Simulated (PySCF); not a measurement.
# Cl²⁺: excitation energies in aug-cc-pCVTZ-DK plus 1 even-tempered diffuse shell per l, part 3 of 3

Aim: the excitation energy of chlorine from differences of total energies, at each level of theory, and how far each lands from the tabulated value where there is one.

PySCF 2.14.0; aug-cc-pCVTZ-DK plus 1 even-tempered diffuse shell per l, the spin-free X2C one-electron Hamiltonian (Gaussian nucleus). The scripts are equivalent inputs of a driver's runs. The steps go on from the part before.

**6. Cl²⁺ [Ne] 3s2 3p2 4s1, s spin flipped: the ladder of methods**

#### UHF

input.py

```python
from pyscf import gto, scf, dft, mp, cc
import basis_set_exchange as bse
mol = gto.M(atom="Cl 0 0 0", charge=2, spin=1, symmetry="D2h",
            basis=gto.basis.parse(bse.get_basis("aug-cc-pCVTZ-DK", elements=["Cl"], fmt="nwchem", augment_diffuse=1)),
            nucmod="G")
mf = scf.UHF(mol).sfx2c1e()
mf.irrep_nelec = {'Ag': (3, 4), 'B1u': (2, 1), 'B2u': (2, 1), 'B3u': (1, 1)}
mf.kernel()
```

The program printed:

```text
damping factor = 0
level_shift factor = 0
DIIS = <class 'pyscf.scf.diis.CDIIS'>
diis_start_cycle = 1
diis_space = 10
diis_damp = 0
SCF conv_tol = 1e-09
SCF conv_tol_grad = None
number electrons alpha = 8  beta = 7
cycle= 1 E= -458.825954347275  delta_E= -0.00578  |g|= 0.0324  |ddm|= 0.098
cycle= 2 E= -458.826797422662  delta_E= -0.000843  |g|= 0.0125  |ddm|= 0.0418
cycle= 3 E= -458.827058599907  delta_E= -0.000261  |g|= 0.00356  |ddm|= 0.0403
cycle= 4 E= -458.827144937528  delta_E= -8.63e-05  |g|= 0.00389  |ddm|= 0.0208
cycle= 5 E= -458.826657756609  delta_E= 0.000487  |g|= 0.00165  |ddm|= 0.169
cycle= 6 E= -458.826605750195  delta_E= 5.2e-05  |g|= 0.000974  |ddm|= 0.0562
cycle= 7 E= -458.826600227168  delta_E= 5.52e-06  |g|= 0.000164  |ddm|= 0.0299
cycle= 8 E= -458.826599982817  delta_E= 2.44e-07  |g|= 5.67e-05  |ddm|= 0.0055
cycle= 9 E= -458.826599987688  delta_E= -4.87e-09  |g|= 1.68e-05  |ddm|= 0.0017
cycle= 10 E= -458.826599987857  delta_E= -1.7e-10  |g|= 2.66e-06  |ddm|= 0.000201
converged SCF energy = -458.826599987857  <S^2> = 1.7606344  2S+1 = 2.8359368
```

CPU time 9.2 s on a shared host, the integrals not counted.

The occupied shells:

```tsv
shell	electrons	mean orbital energy (eV)	spread (eV)	rms radius (bohr)
1s α	1	-2902.1	0	0.105
1s β	1	-2901.4	0	0.105
2s α	1	-326.98	0	0.477
2s β	1	-326.37	0	0.477
2p α	3	-256.40	0.804	0.450
2p β	3	-254.97	0.869	0.450
3s α	1	-61.301	0	1.51
3s β	1	-54.234	0	1.51
3p α	2	-44.867	0	1.65
4s β	1	-17.008	0	3.93
```

⟨S²⟩ = 1.761, ⟨L²⟩ = 2.07.

Spin-orbit constants on these orbitals (cm⁻¹; bare nucleus, screened nucleus, mean field): 3p 978.5, 863.4, 803.1.

With the s spin flipped the determinant is a mixture of two multiplicities, not a spectroscopic state.

#### LDA

input.py differs from the last one in:

```diff
@@ -5,3 +5,3 @@
             nucmod="G")
-mf = scf.UHF(mol).sfx2c1e()
+mf = dft.UKS(mol, xc="LDA,VWN").sfx2c1e()
 mf.irrep_nelec = {'Ag': (3, 4), 'B1u': (2, 1), 'B2u': (2, 1), 'B3u': (1, 1)}
```

The program printed:

```text
damping factor = 0
level_shift factor = 0
DIIS = <class 'pyscf.scf.diis.CDIIS'>
diis_start_cycle = 1
diis_space = 10
diis_damp = 0
SCF conv_tol = 1e-09
SCF conv_tol_grad = None
number electrons alpha = 8  beta = 7
XC functionals = LDA,VWN
    P. A. M. Dirac.,  Math. Proc. Cambridge Philos. Soc. 26, 376 (1930)
    F. Bloch.,  Z. Phys. 57, 545 (1929)
    S. H. Vosko, L. Wilk, and M. Nusair.,  Can. J. Phys. 58, 1200 (1980)
cycle= 1 E= -457.900489729623  delta_E= -0.019  |g|= 0.0448  |ddm|= 0.671
cycle= 2 E= -457.900596972981  delta_E= -0.000107  |g|= 0.0148  |ddm|= 0.0328
cycle= 3 E= -457.900607080154  delta_E= -1.01e-05  |g|= 0.000905  |ddm|= 0.00631
cycle= 4 E= -457.900607202917  delta_E= -1.23e-07  |g|= 0.000128  |ddm|= 0.00246
cycle= 5 E= -457.900607206474  delta_E= -3.56e-09  |g|= 9.53e-06  |ddm|= 0.000263
cycle= 6 E= -457.900607206506  delta_E= -3.25e-11  |g|= 6.06e-07  |ddm|= 2.68e-05
converged SCF energy = -457.900607206506  <S^2> = 1.7512531  2S+1 = 2.8293131
```

CPU time 0.72 s on a shared host, the integrals not counted.

#### PBE

input.py differs from the last one in:

```diff
@@ -5,3 +5,3 @@
             nucmod="G")
-mf = dft.UKS(mol, xc="LDA,VWN").sfx2c1e()
+mf = dft.UKS(mol, xc="PBE").sfx2c1e()
 mf.irrep_nelec = {'Ag': (3, 4), 'B1u': (2, 1), 'B2u': (2, 1), 'B3u': (1, 1)}
```

The program printed:

```text
damping factor = 0
level_shift factor = 0
DIIS = <class 'pyscf.scf.diis.CDIIS'>
diis_start_cycle = 1
diis_space = 10
diis_damp = 0
SCF conv_tol = 1e-09
SCF conv_tol_grad = None
number electrons alpha = 8  beta = 7
XC functionals = PBE
    J. P. Perdew, K. Burke, and M. Ernzerhof.,  Phys. Rev. Lett. 77, 3865 (1996)
    J. P. Perdew, K. Burke, and M. Ernzerhof.,  Phys. Rev. Lett. 78, 1396 (1997)
    J. P. Perdew, K. Burke, and M. Ernzerhof.,  Phys. Rev. Lett. 77, 3865 (1996)
    J. P. Perdew, K. Burke, and M. Ernzerhof.,  Phys. Rev. Lett. 78, 1396 (1997)
cycle= 1 E= -459.235706309346  delta_E= -0.0114  |g|= 0.0173  |ddm|= 0.553
cycle= 2 E= -459.235805561188  delta_E= -9.93e-05  |g|= 0.00375  |ddm|= 0.0866
cycle= 3 E= -459.235808669216  delta_E= -3.11e-06  |g|= 0.000822  |ddm|= 0.0161
cycle= 4 E= -459.235808894906  delta_E= -2.26e-07  |g|= 9.97e-05  |ddm|= 0.00398
cycle= 5 E= -459.23580889841  delta_E= -3.5e-09  |g|= 2.03e-05  |ddm|= 0.000429
cycle= 6 E= -459.235808898522  delta_E= -1.12e-10  |g|= 2.39e-06  |ddm|= 8.43e-05
converged SCF energy = -459.235808898522  <S^2> = 1.752785  2S+1 = 2.8303957
```

CPU time 0.97 s on a shared host, the integrals not counted.

#### PBE0

input.py differs from the last one in:

```diff
@@ -5,3 +5,3 @@
             nucmod="G")
-mf = dft.UKS(mol, xc="PBE").sfx2c1e()
+mf = dft.UKS(mol, xc="PBE0").sfx2c1e()
 mf.irrep_nelec = {'Ag': (3, 4), 'B1u': (2, 1), 'B2u': (2, 1), 'B3u': (1, 1)}
```

The program printed:

```text
damping factor = 0
level_shift factor = 0
DIIS = <class 'pyscf.scf.diis.CDIIS'>
diis_start_cycle = 1
diis_space = 10
diis_damp = 0
SCF conv_tol = 1e-09
SCF conv_tol_grad = None
number electrons alpha = 8  beta = 7
XC functionals = PBE0
    C. Adamo and V. Barone.,  J. Chem. Phys. 110, 6158 (1999)
    M. Ernzerhof and G. E. Scuseria.,  J. Chem. Phys. 110, 5029 (1999)
cycle= 1 E= -459.272205138844  delta_E= -0.0158  |g|= 0.0401  |ddm|= 0.645
cycle= 2 E= -459.302056847862  delta_E= -0.0299  |g|= 0.0705  |ddm|= 1.72
cycle= 3 E= -459.265074926539  delta_E= 0.037  |g|= 0.0263  |ddm|=  1.4
cycle= 4 E= -459.264295545832  delta_E= 0.000779  |g|= 0.0103  |ddm|= 0.271
cycle= 5 E= -459.264324044094  delta_E= -2.85e-05  |g|= 0.00528  |ddm|= 0.108
cycle= 6 E= -459.264366516004  delta_E= -4.25e-05  |g|= 0.00197  |ddm|= 0.0922
cycle= 7 E= -459.26436522516  delta_E= 1.29e-06  |g|= 0.00188  |ddm|= 0.0547
cycle= 8 E= -459.26434603291  delta_E= 1.92e-05  |g|= 0.000789  |ddm|= 0.0383
cycle= 9 E= -459.264341689501  delta_E= 4.34e-06  |g|= 6.23e-05  |ddm|= 0.0124
cycle= 10 E= -459.264341663403  delta_E= 2.61e-08  |g|= 4.55e-06  |ddm|= 0.000964
cycle= 11 E= -459.264341663278  delta_E= 1.25e-10  |g|= 7.39e-07  |ddm|= 5.64e-05
converged SCF energy = -459.264341663278  <S^2> = 1.7540113  2S+1 = 2.8312621
```

CPU time 3.1 s on a shared host, the integrals not counted.

#### r2SCAN

input.py differs from the last one in:

```diff
@@ -5,3 +5,3 @@
             nucmod="G")
-mf = dft.UKS(mol, xc="PBE0").sfx2c1e()
+mf = dft.UKS(mol, xc="R2SCAN").sfx2c1e()
 mf.irrep_nelec = {'Ag': (3, 4), 'B1u': (2, 1), 'B2u': (2, 1), 'B3u': (1, 1)}
```

The program printed:

```text
damping factor = 0
level_shift factor = 0
DIIS = <class 'pyscf.scf.diis.CDIIS'>
diis_start_cycle = 1
diis_space = 10
diis_damp = 0
SCF conv_tol = 1e-09
SCF conv_tol_grad = None
number electrons alpha = 8  beta = 7
XC functionals = R2SCAN
    J. W. Furness, A. D. Kaplan, J. Ning, J. P. Perdew, and J. Sun.,  J. Phys. Chem. Lett. 11, 8208-8215 (2020)
    J. W. Furness, A. D. Kaplan, J. Ning, J. P. Perdew, and J. Sun.,  J. Phys. Chem. Lett. 11, 9248-9248 (2020)
    J. W. Furness, A. D. Kaplan, J. Ning, J. P. Perdew, and J. Sun.,  J. Phys. Chem. Lett. 11, 8208-8215 (2020)
    J. W. Furness, A. D. Kaplan, J. Ning, J. P. Perdew, and J. Sun.,  J. Phys. Chem. Lett. 11, 9248-9248 (2020)
cycle= 1 E= -459.368906678324  delta_E= -0.00833  |g|= 0.0198  |ddm|= 0.62
cycle= 2 E= -459.36912609072  delta_E= -0.000219  |g|= 0.00421  |ddm|= 0.0662
cycle= 3 E= -459.369143789073  delta_E= -1.77e-05  |g|= 0.00362  |ddm|= 0.0551
cycle= 4 E= -459.369121646888  delta_E= 2.21e-05  |g|= 0.00032  |ddm|= 0.0317
cycle= 5 E= -459.369121470021  delta_E= 1.77e-07  |g|= 8.8e-05  |ddm|= 0.00325
cycle= 6 E= -459.369121462927  delta_E= 7.09e-09  |g|= 1.33e-05  |ddm|= 0.000504
cycle= 7 E= -459.36912146279  delta_E= 1.37e-10  |g|= 1.4e-06  |ddm|= 9.02e-05
converged SCF energy = -459.36912146279  <S^2> = 1.7563027  2S+1 = 2.8328803
```

CPU time 2 s on a shared host, the integrals not counted.

#### HSE06

input.py differs from the last one in:

```diff
@@ -5,3 +5,3 @@
             nucmod="G")
-mf = dft.UKS(mol, xc="R2SCAN").sfx2c1e()
+mf = dft.UKS(mol, xc="HSE06").sfx2c1e()
 mf.irrep_nelec = {'Ag': (3, 4), 'B1u': (2, 1), 'B2u': (2, 1), 'B3u': (1, 1)}
```

The program printed:

```text
damping factor = 0
level_shift factor = 0
DIIS = <class 'pyscf.scf.diis.CDIIS'>
diis_start_cycle = 1
diis_space = 10
diis_damp = 0
SCF conv_tol = 1e-09
SCF conv_tol_grad = None
number electrons alpha = 8  beta = 7
XC functionals = HSE06
    J. Heyd, G. E. Scuseria, and M. Ernzerhof.,  J. Chem. Phys. 118, 8207 (2003)
    J. Heyd, G. E. Scuseria, and M. Ernzerhof.,  J. Chem. Phys. 124, 219906 (2006)
    A. V. Krukau, O. A. Vydrov, A. F. Izmaylov, and G. E. Scuseria.,  J. Chem. Phys. 125, 224106 (2006)
cycle= 1 E= -459.284708122192  delta_E= -0.00828  |g|= 0.0189  |ddm|= 0.473
cycle= 2 E= -459.286033979471  delta_E= -0.00133  |g|= 0.0159  |ddm|= 0.289
cycle= 3 E= -459.285557236868  delta_E= 0.000477  |g|= 0.0133  |ddm|= 0.367
cycle= 4 E= -459.284611655014  delta_E= 0.000946  |g|= 0.002  |ddm|= 0.177
cycle= 5 E= -459.284611645173  delta_E= 9.84e-09  |g|= 0.00073  |ddm|= 0.0219
cycle= 6 E= -459.284612058643  delta_E= -4.13e-07  |g|= 0.00022  |ddm|= 0.0227
cycle= 7 E= -459.284612027344  delta_E= 3.13e-08  |g|= 3.37e-05  |ddm|= 0.00367
cycle= 8 E= -459.28461202704  delta_E= 3.04e-10  |g|= 1.46e-06  |ddm|= 0.00071
converged SCF energy = -459.28461202704  <S^2> = 1.7539565  2S+1 = 2.8312234
```

CPU time 3.9 s on a shared host, the integrals not counted.

#### PW91

input.py differs from the last one in:

```diff
@@ -5,3 +5,3 @@
             nucmod="G")
-mf = dft.UKS(mol, xc="HSE06").sfx2c1e()
+mf = dft.UKS(mol, xc="PW91,PW91").sfx2c1e()
 mf.irrep_nelec = {'Ag': (3, 4), 'B1u': (2, 1), 'B2u': (2, 1), 'B3u': (1, 1)}
```

The program printed:

```text
damping factor = 0
level_shift factor = 0
DIIS = <class 'pyscf.scf.diis.CDIIS'>
diis_start_cycle = 1
diis_space = 10
diis_damp = 0
SCF conv_tol = 1e-09
SCF conv_tol_grad = None
number electrons alpha = 8  beta = 7
XC functionals = PW91,PW91
    J. P. Perdew. In P. Ziesche and H. Eschrig, editors, Proceedings of the 75. WE-Heraeus-Seminar and 21st Annual International Symposium on Electronic Structure of Solids, 11. Berlin, 1991. Akademie Verlag.
    J. P. Perdew, J. A. Chevary, S. H. Vosko, K. A. Jackson, M. R. Pederson, D. J. Singh, and C. Fiolhais.,  Phys. Rev. B 46, 6671 (1992)
    J. P. Perdew, J. A. Chevary, S. H. Vosko, K. A. Jackson, M. R. Pederson, D. J. Singh, and C. Fiolhais.,  Phys. Rev. B 48, 4978 (1993)
    J. P. Perdew. In P. Ziesche and H. Eschrig, editors, Proceedings of the 75. WE-Heraeus-Seminar and 21st Annual International Symposium on Electronic Structure of Solids, 11. Berlin, 1991. Akademie Verlag.
    J. P. Perdew, J. A. Chevary, S. H. Vosko, K. A. Jackson, M. R. Pederson, D. J. Singh, and C. Fiolhais.,  Phys. Rev. B 46, 6671 (1992)
    J. P. Perdew, J. A. Chevary, S. H. Vosko, K. A. Jackson, M. R. Pederson, D. J. Singh, and C. Fiolhais.,  Phys. Rev. B 48, 4978 (1993)
cycle= 1 E= -459.406715531754  delta_E= -0.0123  |g|= 0.0144  |ddm|= 0.602
cycle= 2 E= -459.406813537621  delta_E= -9.8e-05  |g|= 0.00208  |ddm|= 0.0899
cycle= 3 E= -459.406816640526  delta_E= -3.1e-06  |g|= 0.000725  |ddm|= 0.0201
cycle= 4 E= -459.406816727039  delta_E= -8.65e-08  |g|= 0.000188  |ddm|= 0.00213
cycle= 5 E= -459.406816730343  delta_E= -3.3e-09  |g|= 1.19e-05  |ddm|= 0.000446
cycle= 6 E= -459.406816730508  delta_E= -1.65e-10  |g|= 2.11e-06  |ddm|= 8.97e-05
converged SCF energy = -459.406816730508  <S^2> = 1.7527305  2S+1 = 2.8303572
```

It used 1.1 s of CPU time after the integrals (shared host).

#### CAM-B3LYP

input.py differs from the last one in:

```diff
@@ -5,3 +5,3 @@
             nucmod="G")
-mf = dft.UKS(mol, xc="PW91,PW91").sfx2c1e()
+mf = dft.UKS(mol, xc="CAMB3LYP").sfx2c1e()
 mf.irrep_nelec = {'Ag': (3, 4), 'B1u': (2, 1), 'B2u': (2, 1), 'B3u': (1, 1)}
```

The program printed:

```text
damping factor = 0
level_shift factor = 0
DIIS = <class 'pyscf.scf.diis.CDIIS'>
diis_start_cycle = 1
diis_space = 10
diis_damp = 0
SCF conv_tol = 1e-09
SCF conv_tol_grad = None
number electrons alpha = 8  beta = 7
XC functionals = CAMB3LYP
    T. Yanai, D. P. Tew, and N. C. Handy.,  Chem. Phys. Lett. 393, 51 (2004)
cycle= 1 E= -459.439268196666  delta_E= -0.0105  |g|= 0.0167  |ddm|= 0.503
cycle= 2 E= -459.440182481764  delta_E= -0.000914  |g|= 0.00984  |ddm|= 0.163
cycle= 3 E= -459.442947432177  delta_E= -0.00276  |g|= 0.0189  |ddm|= 0.189
cycle= 4 E= -459.439383031384  delta_E= 0.00356  |g|= 0.0038  |ddm|= 0.325
cycle= 5 E= -459.43931425263  delta_E= 6.88e-05  |g|= 0.00125  |ddm|= 0.0534
cycle= 6 E= -459.439315445031  delta_E= -1.19e-06  |g|= 0.000236  |ddm|= 0.0155
cycle= 7 E= -459.439315273994  delta_E= 1.71e-07  |g|= 8.01e-05  |ddm|= 0.00493
cycle= 8 E= -459.439315272365  delta_E= 1.63e-09  |g|= 1.2e-05  |ddm|= 0.000592
cycle= 9 E= -459.439315272356  delta_E= 9.15e-12  |g|= 5.24e-07  |ddm|= 0.000268
converged SCF energy = -459.439315272356  <S^2> = 1.7530275  2S+1 = 2.8305671
```

CPU time 4.2 s on a shared host, the integrals not counted.

#### B97-3

input.py differs from the last one in:

```diff
@@ -5,3 +5,3 @@
             nucmod="G")
-mf = dft.UKS(mol, xc="CAMB3LYP").sfx2c1e()
+mf = dft.UKS(mol, xc="HYB_GGA_XC_B97_3").sfx2c1e()
 mf.irrep_nelec = {'Ag': (3, 4), 'B1u': (2, 1), 'B2u': (2, 1), 'B3u': (1, 1)}
```

The program printed:

```text
damping factor = 0
level_shift factor = 0
DIIS = <class 'pyscf.scf.diis.CDIIS'>
diis_start_cycle = 1
diis_space = 10
diis_damp = 0
SCF conv_tol = 1e-09
SCF conv_tol_grad = None
number electrons alpha = 8  beta = 7
XC functionals = HYB_GGA_XC_B97_3
    T. W. Keal and D. J. Tozer.,  J. Chem. Phys. 123, 121103 (2005)
cycle= 1 E= -459.378615872014  delta_E= -0.0258  |g|= 0.0557  |ddm|= 1.02
cycle= 2 E= -459.389020857285  delta_E= -0.0104  |g|= 0.0662  |ddm|= 1.69
cycle= 3 E= -459.362131247069  delta_E= 0.0269  |g|= 0.0383  |ddm|= 1.32
cycle= 4 E= -459.364388489834  delta_E= -0.00226  |g|= 0.027  |ddm|= 0.128
cycle= 5 E= -459.359690142944  delta_E= 0.0047  |g|= 0.00792  |ddm|= 0.45
cycle= 6 E= -459.37593280791  delta_E= -0.0162  |g|= 0.0456  |ddm|= 0.921
cycle= 7 E= -459.36742750998  delta_E= 0.00851  |g|= 0.0296  |ddm|= 1.24
cycle= 8 E= -459.362128829958  delta_E= 0.0053  |g|= 0.0165  |ddm|= 0.279
cycle= 9 E= -459.364910167846  delta_E= -0.00278  |g|= 0.0241  |ddm|= 0.154
cycle= 10 E= -459.365419373371  delta_E= -0.000509  |g|= 0.0268  |ddm|= 0.86
[... 24 lines left out ...]
cycle= 35 E= -459.360200275628  delta_E= -0.000293  |g|= 0.00772  |ddm|= 0.0503
cycle= 36 E= -459.35987617166  delta_E= 0.000324  |g|= 0.00447  |ddm|= 0.0573
cycle= 37 E= -459.359729417635  delta_E= 0.000147  |g|= 0.00152  |ddm|= 0.0522
cycle= 38 E= -459.359713791633  delta_E= 1.56e-05  |g|= 0.000676  |ddm|= 0.0151
cycle= 39 E= -459.359716390553  delta_E= -2.6e-06  |g|= 0.000871  |ddm|= 0.0276
cycle= 40 E= -459.35971172901  delta_E= 4.66e-06  |g|= 0.000462  |ddm|= 0.00732
cycle= 41 E= -459.359710002886  delta_E= 1.73e-06  |g|= 0.000108  |ddm|= 0.00633
cycle= 42 E= -459.359709908968  delta_E= 9.39e-08  |g|= 2.46e-05  |ddm|= 0.00149
cycle= 43 E= -459.359709903893  delta_E= 5.07e-09  |g|= 9.46e-07  |ddm|= 0.000421
cycle= 44 E= -459.359709903887  delta_E= 6.42e-12  |g|= 6.92e-08  |ddm|= 1.73e-05
converged SCF energy = -459.359709903887  <S^2> = 1.7531581  2S+1 = 2.8306594
```

It used 10 s of CPU time after the integrals (shared host).

**7. Cl²⁺ [Ne] 3s2 3p2 4s1, s spin flipped, continued**

#### MP2 (valence)

input.py: that of step 6 with these lines changed.

```diff
@@ -5,4 +5,5 @@
             nucmod="G")
-mf = dft.UKS(mol, xc="HYB_GGA_XC_B97_3").sfx2c1e()
+mf = scf.UHF(mol).sfx2c1e()
 mf.irrep_nelec = {'Ag': (3, 4), 'B1u': (2, 1), 'B2u': (2, 1), 'B3u': (1, 1)}
 mf.kernel()
+mp.UMP2(mf, frozen=5).kernel()
```

The driver printed no log here.

It used 0.79 s of CPU time after the integrals (shared host).

With 5 electrons correlated, the MP2 correlation energy is -0.09109 hartree (-0.01643 same spin, -0.07466 opposite spin); the SCS form gives -0.09507. Largest pairs of shells: 3s-3p -0.0459, 3s-3s -0.0193, 3p-4s -0.0102, 3s-4s -0.0080, 3p-3p -0.0077.

#### MP2 (valence and next inner shell)

input.py differs from the last one in:

```diff
@@ -8,2 +8,2 @@
 mf.kernel()
-mp.UMP2(mf, frozen=5).kernel()
+mp.UMP2(mf, frozen=1).kernel()
```

The driver printed no log here.

CPU time 1.1 s on a shared host, the integrals not counted.

With 13 electrons correlated, the MP2 correlation energy is -0.39175 hartree (-0.10135 same spin, -0.29040 opposite spin); the SCS form gives -0.38226. Largest pairs of shells: 2p-2p -0.1858, 2s-2p -0.0544, 3s-3p -0.0459, 2p-3s -0.0238, 3s-3s -0.0193.

#### MP2 (all electrons)

input.py differs from the last one in:

```diff
@@ -8,2 +8,2 @@
 mf.kernel()
-mp.UMP2(mf, frozen=1).kernel()
+mp.UMP2(mf, frozen=0).kernel()
```

No log was kept for this step.

CPU time 1.1 s on a shared host, the integrals not counted.

With 15 electrons correlated, the MP2 correlation energy is -0.42823 hartree (-0.11154 same spin, -0.31669 opposite spin); the SCS form gives -0.41721. Largest pairs of shells: 2p-2p -0.1858, 2s-2p -0.0544, 3s-3p -0.0459, 2p-3s -0.0238, 3s-3s -0.0193.

**8. Orbital energies side by side**

Highest occupied Hartree-Fock shell of each state: Cl²⁺ [Ne] 3s1 3p4 3p β at -33.558 eV; Cl²⁺ [Ne] 3s2 3p2 4s1 4s α at -17.458 eV; Cl²⁺ [Ne] 3s2 3p2 4s1, s spin flipped 4s β at -17.008 eV.

**9. Differences of total energies**

Excitation energy: Cl²⁺ [Ne] 3s2 3p3 (4S) → Cl²⁺ [Ne] 3s1 3p4 (4P).

```tsv
method	value (eV)
UHF	13.025
LDA	12.762
PBE	12.648
PBE0	12.820
r2SCAN	12.379
HSE06	12.828
PW91	12.636
CAM-B3LYP	12.979
B97-3	13.072
MP2 (valence)	12.975
SCS-MP2 (valence)	12.967
MP2 (valence and next inner shell)	13.046
SCS-MP2 (valence and next inner shell)	13.017
MP2 (all electrons)	13.037
SCS-MP2 (all electrons)	13.011
```

A first-order spin-orbit estimate (lowest level to lowest level, LS coupling) adds -0.047 eV.

Excitation energy: Cl²⁺ [Ne] 3s2 3p3 (4S) → Cl²⁺ [Ne] 3s2 3p2 4s1 (4P).

```tsv
method	value (eV)
UHF	21.536
LDA	21.367
PBE	21.383
PBE0	21.605
r2SCAN	22.081
HSE06	21.560
PW91	21.407
CAM-B3LYP	21.474
B97-3	21.698
MP2 (valence)	21.714
SCS-MP2 (valence)	21.636
MP2 (valence and next inner shell)	21.725
SCS-MP2 (valence and next inner shell)	21.650
MP2 (all electrons)	21.729
SCS-MP2 (all electrons)	21.653
```

A first-order spin-orbit estimate (lowest level to lowest level, LS coupling) adds -0.082 eV.

Excitation energy: Cl²⁺ [Ne] 3s2 3p3 (4S) → Cl²⁺ [Ne] 3s2 3p2 4s1, s spin flipped.

```tsv
method	value (eV)
UHF	21.961
LDA	21.820
PBE	21.884
PBE0	22.064
r2SCAN	22.383
HSE06	22.043
PW91	21.912
CAM-B3LYP	21.759
B97-3	21.916
MP2 (valence)	22.158
SCS-MP2 (valence)	21.967
MP2 (valence and next inner shell)	22.163
SCS-MP2 (valence and next inner shell)	21.977
MP2 (all electrons)	22.167
SCS-MP2 (all electrons)	21.979
```

The upper determinant mixes two multiplicities, so it lies between the two terms.

The differences also use runs on Cl²⁺ [Ne] 3s2 3p3 (4S), which are not shown here.

**10. Outcome**

What follows sums up all 3 parts.

```
                                                  quantity                                      value
                    excitation energy, Cl²⁺ → [Ne] 3s1 3p4  UHF 13.025, MP2 (all electrons) 13.037 eV
                excitation energy, Cl²⁺ → [Ne] 3s2 3p2 4s1  UHF 21.536, MP2 (all electrons) 21.729 eV
excitation energy, Cl²⁺ → [Ne] 3s2 3p2 4s1, s spin flipped  UHF 21.961, MP2 (all electrons) 22.167 eV
```

For the first difference the methods span 0.693 eV, from r2SCAN (12.379) to B97-3 (13.072). No reference value is at hand in this session. All values hold for this basis alone; no basis-set limit was taken.
